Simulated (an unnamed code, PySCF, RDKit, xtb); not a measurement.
# C2BFLi: a search for the lowest isomer

Task: start from the formula C2BFLi (odd number of electrons), draw up candidate structures, narrow them down in stages, and characterise the one that lies lowest at 298.15 K.

The funnel: GFN2-xTB relaxations, single points with a density functional, relaxations at r2SCAN-D4/def2-SVP, harmonic vibrations, and a last energy at a higher level. All values are calculated.

6 further runs of the same task are left out: 6 set aside as unsound or not needed.

**1. Drawing up candidates**

All bonding patterns within simple valence rules are listed by program: one Lewis structure each, at most two rings and one unusual centre or charged pair. O–O, O–halogen and N–halogen bonds and N–N–N chains are not drawn. That gives 32 candidates.

c001 FC1=[C][Li-][B+]1; c034 [Li][B-]1(F)[C]=[C+]1; c104 [Li][C]1=C(F)[B]1; c117 [Li][C](F)[B-]#[C+]; c179 [Li][B]C#CF; c181 [F][Li-][c+]1b[c]1; c204 F/[C]=[C]1/[Li-][B+]1; c222 [Li][B](F)C#[C]; c249 [C]#[C][Li-][B+]F; c253 [Li][B]C(=[C])F; c283 [B]=[C]1[Li-][C+]1F; c324 [B]=C=[C+][Li-][F]; c326 F/[C]=[C]1\[Li-][B+]1; c344 [Li][B]1[C]=C1F; c374 F[B]1[Li-][C+]=[C]1; c389 F[B][C]1=[C+][Li-]1; c400 [Li][C]#C[B]F; c483 [Li]/[C]=C(/[B])F; c516 [Li]/[C]([B])=[C]\F; c519 F[C@]12[Li-][C+]1[B]2; c615 F[C]1[B]2[Li-][C+]21; c642 [Li][C@]1(F)B=[C]1; c680 [Li][C](F)=C=[B]; c736 [Li][C](=[C])[B]F; c737 FB1[C]2[Li-][C+]12; c836 [Li][C+]=[B-]=[C]F; c848 [Li]/[C]=C(\[B])F; c864 [Li][C]1=[C]B1F; c920 [Li]/[C]([B])=[C]/F; c944 F[C]1=[C][B+][Li-]1; c978 F[C]1[Li-][C+]=B1; c983 [C]#C[B+][Li-][F].

Candidates are built by distance geometry, with a force field where one applies, in up to four conformers (letters a to d). 6 starts with atoms placed at random are added, to find patterns that the rules miss.

**2. Cheap relaxation of all starts**

All 71 starts are relaxed the same way. One of them, c249b (enumerated, embedded by distance geometry and UFF), in full:

File start.xyz:

```xyz
5
c249b
C     -3.086335     1.495703     0.586849
C     -1.620715     1.396582     0.771198
B      0.542014     0.041973    -0.960279
F     -1.709654    -1.226991    -1.528831
Li     0.176591     1.835153     0.735660
```

The run is started by

```sh
xtb start.xyz --gfn 2 --opt --uhf 1
```

Standard output (excerpt; [...] marks lines left out):

```text
* xtb version 6.7.1
[...]
          :  # basis functions                  20          :
[...]
          :  # electrons                        19          :
[...]
          :  Hamiltonian                  GFN2-xTB          :
[...]
          :  net charge                          0          :
          :  unpaired electrons                  1          :
[...]
   *** convergence criteria satisfied after 56 iterations ***
[...]
   *** GEOMETRY OPTIMIZATION CONVERGED AFTER 54 ITERATIONS ***
[...]
   *** convergence criteria satisfied after 3 iterations ***
[...]
         ::                     SUMMARY                     ::
         :::::::::::::::::::::::::::::::::::::::::::::::::::::
         :: total energy             -10.391001791820 Eh    ::
         :: gradient norm              0.000543043754 Eh/a0 ::
         :: HOMO-LUMO gap              0.676531695715 eV    ::
         ::.................................................::
         :: SCC energy               -10.531696234011 Eh    ::
         :: -> isotropic ES            0.052252979180 Eh    ::
         :: -> anisotropic ES          0.008076333519 Eh    ::
         :: -> anisotropic XC         -0.002762252198 Eh    ::
         :: -> dispersion             -0.002121190644 Eh    ::
         :: repulsion energy           0.140694442191 Eh    ::
         :: add. restraining           0.000000000000 Eh    ::
         :: total charge               0.000000000000 e     ::
         :::::::::::::::::::::::::::::::::::::::::::::::::::::
[...]
        10        1.0000           -0.2449855              -6.6664 (HOMO)
        11        0.0000           -0.2201234              -5.9899 (LUMO)
[...]
     #   Z          covCN         q      C6AA      α(0)
     1   6          1.748    -0.266    39.378    10.149
     2   6          1.906    -0.133    34.849     9.534
     3   5          1.629     0.288    36.529    12.737
     4   9          0.722    -0.269    11.983     4.088
     5   3          0.785     0.380    44.307    21.156
[...]
     #   Z sym  total        # sym  WBO       # sym  WBO       # sym  WBO
 ---------------------------------------------------------------------------
     1   6      3.628 --     2      2.480     5      0.832     3      0.272
     2   6      3.956 --     1      2.480     3      1.350
     3   5      2.802 --     2      1.350     4      1.123     1      0.272
     4   9      1.193 --     3      1.123
     5   3      0.987 --     1      0.832
 ---------------------------------------------------------------------------
[...]
molecular dipole:
                 x           y           z       tot (Debye)
 q only:        0.467       1.670       1.189
   full:        0.274       2.084       1.725       6.912
molecular quadrupole (traceless):
[...]
          | TOTAL ENERGY              -10.391001791820 Eh   |
          | GRADIENT NORM               0.000543043754 Eh/α |
          | HOMO-LUMO GAP               0.676531695715 eV   |
           -------------------------------------------------
[...]
```

**3. What the search left**

69 of the 71 relaxations converged; 57 ended on a minimum already found. 12 distinct structures remain:

| label | start | SMILES after | spin | energy (kcal/mol) | note |
| --- | --- | --- | --- | --- | --- |
| c736b | drawn and random | [Li][C]#C[B]F | doublet | 0.0 | bonds changed |
| c864a | drawn and random | [F][B]1[C]2[Li][C]12 ‡ | doublet | 9.5 | bonds changed |
| c324b | drawn | [B][C][C][Li][F] ‡ | doublet | 42.5 |  |
| c179a | drawn | [Li][B]C#CF | doublet | 43.1 |  |
| c516a | drawn and random | [Li][B]C#CF | doublet | 43.2 | bonds changed |
| c615b | drawn and random | [F][C]12[Li][C]1[B]2 ‡ | doublet | 46.3 | bonds changed |
| c615a | drawn | [F][C]1[B]2[Li][C]21 ‡ | doublet | 51.5 |  |
| c253a | drawn | [F][C]1[B]2[Li][C]21 ‡ | doublet | 51.7 | bonds changed |
| c344a | drawn | [Li][B]1[C]=C1F | doublet | 53.0 |  |
| c283b | drawn | [B][C]1[Li][C]1[F] ‡ | doublet | 64.2 |  |
| c978a | drawn | [Li][C+]=[B-]=[C]F | doublet | 78.0 | bonds changed |
| c117a | drawn | [C][B][C]1[Li][F]1 ‡ | doublet | 102.4 | bonds changed |

‡ marks the bonded skeleton alone, with all bonds drawn single: no Lewis structure was assigned that passes a check against the bond lengths.

GFN2-xTB has no spin polarisation, so it can't rank spin states and is rough for open shells.

**4. Single points on the low minima**

A choice of the minima (the low ones first, few conformers of a pattern, up to a cap) and the lowest that fell apart get a single point at r2SCAN-D4/def2-SVP on the tight-binding geometry, and one at HF/STO-3G for comparison. The first, c736b:

File input.yaml:

```yaml
crystal:
  periodic: [false, false, false]
  atoms:
    - symbol: C
      position_ang: [-1.500571, -0.191341, 1.673238]
    - symbol: C
      position_ang: [-1.219828, 0.361676, 2.750121]
    - symbol: B
      position_ang: [-1.653014, -1.037886, 0.509716]
    - symbol: F
      position_ang: [-2.340008, -0.955896, -0.618609]
    - symbol: Li
      position_ang: [-0.963418, 1.367506, 4.279347]
basis:
  gaussian: {orbitals: def2-SVP}
magnetization: {spin_polarized: true, initial_magnetization: 1}
hamiltonian: {xc: {name: r2SCAN}, dispersion: d4}
scf: {lower_state_search: off}
```

The run is started by

```sh
dft run input.yaml --threads 1 --pin off --max-ram 2610MiB --events-out events.jsonl --progress --plain --runs-dir runs
```

Standard output (excerpt; [...] marks lines left out):

```text
Warning: RAYON_NUM_THREADS=1 ignored (pool sized by the plan → 1); use --threads N
Functional definition: r2SCAN
  name "r2SCAN"
[...]
754 factors; their error is unknown
[...]
mean field -5662.37998115 eV, -208.0886262084 hartree, gradient 6.1e-6 eV, S^2 0.761766; 0 other end points of the search recorded, 0 dependent functions left out
reference -5662.37999812 eV, -208.0886268321 hartree; 15, 14 occupied and 50, 51 virtual orbitals, 754 factors
Total energy: -5662.40036170 eV, -208.0893751795 hartree
Checks for a lower state left out: stability, starts, cluster_reference, orbital_swaps, neighbouring_geometries, increment
```

Wall time 3.9 s (1 thread of Arm Neoverse V1, shared host).

Relative energies in kcal/mol, each column from its lowest structure that stays in one piece:

| label | SMILES | spin | GFN2-xTB | HF/STO-3G | r2SCAN-D4/def2-SVP |
| --- | --- | --- | --- | --- | --- |
| c864a | [F][B]1[C]2[Li][C]12 ‡ | doublet | 9.5 | 1.5 | 0.0 |
| c736b | [Li][C]#C[B]F | doublet | 0.0 | 0.0 | 5.7 |
| c324b | [B][C][C][Li][F] ‡ | doublet | 42.5 | 85.2 | 80.2 |
| c179a | [Li][B]C#CF | doublet | 43.1 | 58.9 | 81.2 |

‡ marks the bonded skeleton alone, with all bonds drawn single: no Lewis structure was assigned that passes a check against the bond lengths.

**5. Patterns that tight binding lost**

Some ordinary bonding patterns rearranged or fell apart under GFN2-xTB. Their starts are relaxed at r2SCAN-D4/def2-SVP instead (label ending in r). The first, c104ar:

File input.yaml:

```yaml
crystal:
  periodic: [false, false, false]
  atoms:
    - symbol: C
      position_ang: [-1.716167, 0.421243, 0.153504]
    - symbol: C
      position_ang: [-0.525310, 1.040599, -0.344837]
    - symbol: B
      position_ang: [-1.228035, 1.691981, 0.779322]
    - symbol: F
      position_ang: [0.526313, 0.995207, -1.232749]
    - symbol: Li
      position_ang: [-3.013186, -1.054770, 0.093929]
basis:
  gaussian:
    orbitals: def2-SVP
hamiltonian:
  xc: {name: r2SCAN}
  dispersion: d4
magnetization:
  spin_polarized: true
  initial_magnetization: 1
relax:
  f_tol: 0.01
```

The run is started by

```sh
dft run input.yaml --threads 1 --pin off --max-ram 2610MiB --events-out events.jsonl --progress --plain --runs-dir runs
```

Standard output (excerpt; [...] marks lines left out):

```text
Warning: RAYON_NUM_THREADS=1 ignored (pool sized by the plan → 1); use --threads N
[...]
[... 2 set-up lines as earlier in the session ...]
[...]
754 factors; their error is unknown
[...]
mean field -5660.01608451 eV, -208.0017546090 hartree, gradient 2.9e-5 eV, S^2 0.756718; 0 other end points of the search recorded, 0 dependent functions left out
[...]
reference -5660.01611067 eV, -208.0017555704 hartree; 15, 14 occupied and 50, 51 virtual orbitals, 754 factors
relax step   1: F+E_penalty+E_count = -5660.03702130 eV  Δ(F+E_penalty+E_count) = +0.000e0 eV  max|allowed force component| = 1.776e0 eV/Å  Δτ_max = 0.0000 Å  (37 SCF iters, accepted)
[...]
relax step   6: F+E_penalty+E_count = -5660.34350705 eV  Δ(F+E_penalty+E_count) = -7.609e-5 eV  max|allowed force component| = 1.067e-2 eV/Å  Δτ_max = 0.0070 Å  (40 SCF iters, accepted)
[...]
relax step   7: F+E_penalty+E_count = -5660.34354884 eV  Δ(F+E_penalty+E_count) = -4.179e-5 eV  max|allowed force component| = 5.524e-3 eV/Å  Δτ_max = 0.0083 Å  (41 SCF iters, accepted)
754 factors; their error is unknown
mean field -5660.32248489 eV, -208.0130146154 hartree, gradient 1.9e-5 eV, S^2 0.756339; 1 other end points of the search recorded, 0 dependent functions left out
[...]
reference -5660.32251057 eV, -208.0130155590 hartree; 15, 14 occupied and 50, 51 virtual orbitals, 754 factors
Total energy: -5660.34357451 eV, -208.0137896447 hartree
Atom 0 at    -1.671275     0.453371     0.158675 Å, force     0.001790     0.001009    -0.000732 eV/Å
Atom 1 at    -0.544178     1.084939    -0.280950 Å, force    -0.005524    -0.003356     0.001926 eV/Å
Atom 2 at    -1.214117     1.759973     0.808602 Å, force     0.005265     0.000633    -0.003854 eV/Å
Atom 3 at     0.364038     0.841843    -1.228161 Å, force    -0.001178     0.002779     0.003189 eV/Å
Atom 4 at    -2.890852    -1.045867    -0.008997 Å, force    -0.000353    -0.001065    -0.000529 eV/Å
Dipole moment:    -1.076502    -1.297053    -0.127253 e Å
```

It took 46 s on 1 thread of Arm Neoverse V1, shared host.

Energies at r2SCAN-D4/def2-SVP after that relaxation, from the lowest structure of the screen (which was not relaxed at this level):

| label | SMILES | spin | energy (kcal/mol) |
| --- | --- | --- | --- |
| c104ar | [Li][C]1=C(F)[B]1 | doublet | 53.1 |
| c222ar | [F][B]1[Li]2[C][C]21 ‡ | doublet | 7.1 |
| c680ar | [F][C]1[Li]2[B][C]21 ‡ | doublet | 72.8 |
| c864ar | [Li][C]1=[C]B1F | doublet | 5.2 |

‡ marks the bonded skeleton alone, with all bonds drawn single: no Lewis structure was assigned that passes a check against the bond lengths.

**6. Refinement at r2SCAN-D4/def2-SVP**

4 candidates are relaxed at r2SCAN-D4/def2-SVP (chosen among the lowest in one piece). The first, c864a:

File input.yaml:

```yaml
crystal:
  periodic: [false, false, false]
  atoms:
    - symbol: C
      position_ang: [-0.597104, 0.697071, 0.474368]
    - symbol: C
      position_ang: [-1.886385, 0.327250, 0.177790]
    - symbol: B
      position_ang: [-1.037638, 0.831106, -0.957523]
    - symbol: F
      position_ang: [-0.837137, 1.146126, -2.221464]
    - symbol: Li
      position_ang: [-1.518891, 0.079049, 2.071353]
basis:
  gaussian:
    orbitals: def2-SVP
magnetization:
  spin_polarized: true
  initial_magnetization: 1
hamiltonian:
  xc: {name: r2SCAN}
  dispersion: d4
relax:
  f_tol: 0.003
```

The run is started by

```sh
dft run input.yaml --threads 1 --pin off --max-ram 2610MiB --events-out events.jsonl --progress --plain --runs-dir runs
```

Standard output (excerpt; [...] marks lines left out):

```text
Warning: RAYON_NUM_THREADS=1 ignored (pool sized by the plan → 1); use --threads N
[...]
[... 2 set-up lines as earlier in the session ...]
[...]
754 factors; their error is unknown
[...]
mean field -5662.62791319 eV, -208.0977375427 hartree, gradient 6.1e-5 eV, S^2 0.754229; 0 other end points of the search recorded, 0 dependent functions left out
[...]
reference -5662.62794444 eV, -208.0977386912 hartree; 15, 14 occupied and 50, 51 virtual orbitals, 754 factors
relax step   1: F+E_penalty+E_count = -5662.64646342 eV  Δ(F+E_penalty+E_count) = +0.000e0 eV  max|allowed force component| = 7.462e-1 eV/Å  Δτ_max = 0.0000 Å  (32 SCF iters, accepted)
[...]
relax step   4: F+E_penalty+E_count = -5662.65962597 eV  Δ(F+E_penalty+E_count) = -4.836e-6 eV  max|allowed force component| = 3.353e-3 eV/Å  Δτ_max = 0.0006 Å  (26 SCF iters, accepted)
[...]
relax step   5: F+E_penalty+E_count = -5662.65962607 eV  Δ(F+E_penalty+E_count) = -1.045e-7 eV  max|allowed force component| = 1.706e-3 eV/Å  Δτ_max = 0.0001 Å  (25 SCF iters, accepted)
754 factors; their error is unknown
mean field -5662.64108946 eV, -208.0982217617 hartree, gradient 2.1e-5 eV, S^2 0.754182; 1 other end points of the search recorded, 0 dependent functions left out
[...]
reference -5662.64112121 eV, -208.0982229285 hartree; 15, 14 occupied and 50, 51 virtual orbitals, 754 factors
Total energy: -5662.65965782 eV, -208.0989041363 hartree
Atom 0 at    -0.602626     0.697812     0.462475 Å, force     0.000178    -0.000033     0.000497 eV/Å
Atom 1 at    -1.877480     0.332151     0.169105 Å, force    -0.000303    -0.000172     0.000391 eV/Å
Atom 2 at    -1.037182     0.832465    -0.961507 Å, force     0.000235     0.000411    -0.001706 eV/Å
Atom 3 at    -0.837306     1.145277    -2.220020 Å, force    -0.000081    -0.000155     0.000634 eV/Å
Atom 4 at    -1.522562     0.072897     2.094471 Å, force    -0.000029    -0.000051     0.000184 eV/Å
Dipole moment:    -0.177817    -0.278261     1.119560 e Å
```

Run time: 32 s. Hardware: 1 thread of Arm Neoverse V1, shared host.

Energy change by step (eV): 0.0000, -0.0108, -0.0132, -0.0132, -0.0132.

After the run. Bond lengths: C1–C2 1.358 Å, C1–B3 1.495 Å, C2–B3 1.495 Å, B3–F4 1.312 Å, C1–Li5 1.975 Å, C2–Li5 1.975 Å. Angles: C1–C2–B3 63.0°, C1–C2–Li5 69.9°, B3–C2–Li5 132.9°, C2–C1–B3 63.0°, C2–C1–Li5 69.9°, B3–C1–Li5 132.9°, C1–B3–C2 54.0°, C1–B3–F4 153.0°, C2–B3–F4 153.0°, C1–Li5–C2 40.2°.

**7. The relaxed candidates**

| label | spin | r2SCAN-D4/def2-SVP (kcal/mol) | r2SCAN-D4/def2-SVP, relaxed (kcal/mol) | time |
| --- | --- | --- | --- | --- |
| c864a | doublet | 0.0 | 0.0 | 32 s |
| c736b | doublet | 5.7 | 4.7 | 39 s |
| c864ar | doublet | 5.2 | 5.5 | 21 s |
| c222ar | doublet | 7.1 | 7.4 | 6.6 s |

c864a: Bond lengths: C1–C2 1.358 Å, C1–B3 1.495 Å, C2–B3 1.495 Å, B3–F4 1.312 Å, C1–Li5 1.975 Å, C2–Li5 1.975 Å. Angles: C1–C2–B3 63.0°, C1–C2–Li5 69.9°, B3–C2–Li5 132.9°, C2–C1–B3 63.0°, C2–C1–Li5 69.9°, B3–C1–Li5 132.9°, C1–B3–C2 54.0°, C1–B3–F4 153.0°, C2–B3–F4 153.0°, C1–Li5–C2 40.2°.

c736b: Bond lengths: C1–C2 1.252 Å, C1–B3 1.481 Å, B3–F4 1.325 Å, C2–Li5 1.916 Å. Angles: C1–C2–Li5 178.5°, C2–C1–B3 170.9°, C1–B3–F4 129.9°.

c864ar: Bond lengths: C1–C2 1.353 Å, C1–B3 1.523 Å, C2–B3 1.476 Å, B3–F4 1.325 Å, C1–Li5 1.935 Å. Angles: C1–C2–B3 65.0°, C2–C1–B3 61.4°, C2–C1–Li5 163.5°, B3–C1–Li5 135.1°, C1–B3–C2 53.6°, C1–B3–F4 149.5°, C2–B3–F4 156.9°.

c222ar: Bond lengths: C1–C2 1.274 Å, C1–B3 1.458 Å, B3–F4 1.311 Å, C1–Li5 2.084 Å, C2–Li5 2.002 Å. Angles: C1–C2–Li5 75.4°, C2–C1–B3 155.8°, C2–C1–Li5 68.4°, B3–C1–Li5 87.5°, C1–B3–F4 139.8°, C1–Li5–C2 36.3°.

**8. Vibrations and thermal terms**

The lowest few in one piece go on as finalists. Harmonic vibrations at r2SCAN-D4/def2-SVP test each finalist and give the zero-point energy and the thermal terms. The first, c864a:

File input.yaml:

```yaml
crystal:
  periodic: [false, false, false]
  atoms:
    - symbol: C
      position_ang: [-0.602626, 0.697812, 0.462475]
    - symbol: C
      position_ang: [-1.877480, 0.332151, 0.169105]
    - symbol: B
      position_ang: [-1.037182, 0.832465, -0.961507]
    - symbol: F
      position_ang: [-0.837306, 1.145277, -2.220020]
    - symbol: Li
      position_ang: [-1.522562, 0.072897, 2.094471]
basis:
  gaussian:
    orbitals: def2-SVP
scf:
  lower_state_search: "off"
magnetization:
  spin_polarized: true
  initial_magnetization: 1
phonons: {}
hamiltonian:
  xc: r2scan
  dispersion: d4
```

The run is started by

```sh
dft run input.yaml --threads 1 --pin off --max-ram 2610MiB --events-out events.jsonl --progress --plain --runs-dir runs
```

Standard output (excerpt; [...] marks lines left out):

```text
Warning: RAYON_NUM_THREADS=1 ignored (pool sized by the plan → 1); use --threads N
[... 2 set-up lines as earlier in the session ...]
[...]
754 factors; their error is unknown
[...]
mean field -5662.64108946 eV, -208.0982217617 hartree, gradient 2.8e-6 eV, S^2 0.754182; 0 other end points of the search recorded, 0 dependent functions left out
[...]
reference -5662.64112121 eV, -208.0982229285 hartree; 15, 14 occupied and 50, 51 virtual orbitals, 754 factors
[...]
754 factors; their error is unknown
mean field -5662.64095683 eV, -208.0982168875 hartree, gradient 1.3e-6 eV, S^2 0.754179; 0 other end points of the search recorded, 0 dependent functions left out
[...]
reference -5662.64098860 eV, -208.0982180553 hartree; 15, 14 occupied and 50, 51 virtual orbitals, 754 factors
[...]
754 factors; their error is unknown
[...]
mean field -5662.64106359 eV, -208.0982208108 hartree, gradient 1.1e-6 eV, S^2 0.754181; 0 other end points of the search recorded, 0 dependent functions left out
[...]
reference -5662.64109530 eV, -208.0982219761 hartree; 15, 14 occupied and 50, 51 virtual orbitals, 754 factors
Total energy: -5662.65965782 eV, -208.0989041363 hartree
Atom 0 at    -0.602626     0.697812     0.462475 Å, force     0.000169    -0.000034     0.000484 eV/Å
Atom 1 at    -1.877480     0.332151     0.169105 Å, force    -0.000299    -0.000172     0.000397 eV/Å
Atom 2 at    -1.037182     0.832465    -0.961507 Å, force     0.000237     0.000406    -0.001687 eV/Å
Atom 3 at    -0.837306     1.145277    -2.220020 Å, force    -0.000079    -0.000151     0.000625 eV/Å
Atom 4 at    -1.522562     0.072897     2.094471 Å, force    -0.000029    -0.000050     0.000182 eV/Å
Dipole moment:    -0.177818    -0.278261     1.119560 e Å
Vibrations: 125.38 237.38 449.91 452.43 560.32 820.40 835.67 1426.46 1672.78 cm⁻¹, zero-point energy 0.407953 eV
Checks for a lower state left out: stability, starts, cluster_reference, orbital_swaps, neighbouring_geometries, increment
```

Wall time 84 s (1 thread of Arm Neoverse V1, shared host).

**9. Zero-point energy and free-energy terms**

At 298.15 K and 1 atm, ideal gas, rigid rotor and harmonic oscillator:

| label | SMILES | spin | point group | lowest mode (cm⁻¹) | zero-point (kcal/mol) | G − E (kcal/mol) |
| --- | --- | --- | --- | --- | --- | --- |
| c864a | [F][B]1[C]2[Li][C]12 ‡ | doublet | C2v | 125 | 9.4 | -7.6 |
| c736b | [Li][C]#C[B]F | doublet | Cs | 93 | 8.9 | -9.3 |
| c864ar | [Li][C]1=[C]B1F | doublet | Cs | 88 | 9.3 | -8.7 |
| c222ar | [F][B]1[Li]2[C][C]21 ‡ | doublet | Cs | 160 | 9.0 | -8.8 |

‡ marks the bonded skeleton alone, with all bonds drawn single: no Lewis structure was assigned that passes a check against the bond lengths.

**10. The final energy**

Single points at CCSD(T)/def2-SVP + MP2/def2-TZVPP - MP2/def2-SVP on the refined geometries decide the order.

c864a, CCSD(T)/def2-SVP:

File input.yaml:

```yaml
crystal:
  periodic: [false, false, false]
  atoms:
    - {symbol: C, position_ang: [-0.602626, 0.697812, 0.462475]}
    - {symbol: C, position_ang: [-1.877480, 0.332151, 0.169105]}
    - {symbol: B, position_ang: [-1.037182, 0.832465, -0.961507]}
    - {symbol: F, position_ang: [-0.837306, 1.145277, -2.220020]}
    - {symbol: Li, position_ang: [-1.522562, 0.072897, 2.094471]}
basis:
  gaussian:
    orbitals: def2-SVP
scf:
  omitted_lower_state_checks: [cluster_reference]
correlation:
  method: ccsd_t
  frozen_orbitals: {Li: 0, C: 1, F: 1, B: 1}
magnetization:
  spin_polarized: true
  initial_magnetization: 1
```

The run is started by

```sh
dft run input.yaml --threads 1 --pin off --max-ram 2610MiB --events-out events.jsonl --progress --plain --runs-dir runs
```

Standard output (excerpt; [...] marks lines left out):

```text
Warning: RAYON_NUM_THREADS=1 ignored (pool sized by the plan → 1); use --threads N
Functional definition: HF
  name "HF"
[...]
689 factors; integrals over basis functions are off by at most 1.2e-3 eV
[...]
mean field -5635.21334982 eV, -207.0902709211 hartree, gradient 1.1e-6 eV, S^2 0.765698; 0 other end points of the search recorded, 0 dependent functions left out
4 core orbitals not correlated: weight in the atoms' cores, before any rotation towards them, 1.000 or more for the frozen orbitals, at most 0.000 for the correlated occupied ones
reference -5635.21334982 eV, -207.0902709211 hartree; 11, 10 occupied and 50, 51 virtual orbitals, 689 factors
second order -13.72821349 eV of doubles, -0.00000000 eV of singles
cycle   1  -13.61758156 eV  change    1.1e-1 eV  update   9.8e-2
[...]
cycle  11  -14.07452425 eV  change   -7.7e-9 eV  update   1.2e-5
perturbative correction -0.55037590 eV, -0.0202259412 hartree
Total energy: -5649.83824997 eV, -207.6277260885 hartree
Checks for a lower state left out: cluster_reference
```

Wall time 7.5 s (1 thread of Arm Neoverse V1, shared host).

[end of part 1 of 2]
